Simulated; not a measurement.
# W: a trial structure relaxed

Where does W go from the start given, graphite type (P6_3/mmc, No. 194)?

Program: an electronic-structure code. Level of theory: DFT PBEsol, scalar-relativistic, plane waves, PAW. These are calculated values, not measurements.

### Step 1. The system as given

Symmetry: P6_3/mmc, No. 194, hexagonal system. Conventional cell: a = 3.077 Å, b = 3.077 Å, c = 8.380 Å, α = 90.00°, β = 90.00°, γ = 120.00°. W (site symmetry -6m2) has 3 W at 1.78 Å as nearest neighbours.

Structure file:

```
CELL_PARAMETERS angstrom
3.07675 0.00000 0.00000
-1.53837 2.66454 0.00000
0.00000 0.00000 8.37976
ATOMIC_POSITIONS crystal
W 0.00000 0.00000 0.25000
W 0.00000 0.00000 0.75000
W 0.33333 0.66667 0.75000
W 0.66667 0.33333 0.25000
```

This is candidate A: graphite type (P6_3/mmc, No. 194).

### Step 2. A first look at the start (candidate A)

input.yaml

```yaml
crystal:
  lattice:
    - [3.0767488076, 0.0, 0.0]
    - [-1.5383744038, 2.6645426285, 0.0]
    - [0.0, 0.0, 8.3797630127]
  atoms:
    - { symbol: W, position: [0.0, 0.0, 0.25] }
    - { symbol: W, position: [0.0, 0.0, 0.75] }
    - { symbol: W, position: [0.3333333333, 0.6666666667, 0.75] }
    - { symbol: W, position: [0.6666666667, 0.3333333333, 0.25] }
basis:
  ecutwfc: 420
kpoints:
  mp_grid: { grid: [6, 6, 2] }
hamiltonian:
  xc: pbesol
scf:
  occupations: { method: gaussian, width: 0.1 }
  lower_state_search: "off"
output:
  forces: true
  stress: true
  eigenvalues: true
```

Log, cut to the lines that bear on the results:

```text
Warning: RAYON_NUM_THREADS=1 ignored (pool sized by the plan → 1); use --threads N
[...]
Pseudopotentials: kind: paw
Pseudopotential: W, paw, valence charge 14, recommended cutoff 420 eV (normal), W.paw
Functional definition: PBEsol
[...]
Crystal: 4 atoms, lattice volume = 68.698 Å³
Basis set: ecut = 420 eV, 1337 PW (Γ), exchange–correlation on 48×48×120 points (8 copies of the dense FFT grid, shifted against one another)
Bands: 34, of which v1, the nominal top of the filled ones, is band 28 counted from 1 (27 counted from 0)
Symmetry: 24 space group operations
Space group: P63/mmc (ITA 194), of the structure as read, at distance tolerance 4.1e-5 Å
k-points: 14 of 72
[...]
SCF converged after 10 iterations
Free energy (F): -40963.629349 eV
[...]
E sigma→0 (E₀):  -40963.602660 eV
Entropy (-TS):   -0.053378 eV (-13.344 meV/atom)
Fermi energy:    19.774270 eV
[...]
--- Forces (eV/Å), atoms counted from 1 ---
  atom   1  W      0.00000000    -0.00000000    -0.00000000
  atom   2  W      0.00000000     0.00000000     0.00000000
  atom   3  W      0.00000000    -0.00000000    -0.00000000
  atom   4  W      0.00000000     0.00000000     0.00000000
[...]
--- Stress (GPa, compression-positive) ---
      521.078224       0.000000       0.000000
        0.000000     521.078224       0.000000
        0.000000       0.000000      -8.235314
  P = ⅓ Tr σ = 344.6404 GPa (3446.404 kbar)
--- Band table (eV; the first three rows and the last of 14) ---
[...]
```

It took 2.6 s on 1 thread of an Arm CPU, shared host; peak memory 0.32 GiB.

From the probe: pressure 344.6 GPa, largest force 0.00 eV/Å, gap on this mesh none (metal). With stress or forces this large, a rough relaxation on a coarse mesh goes ahead of the careful one.

(Continued in part 2 of 3.)
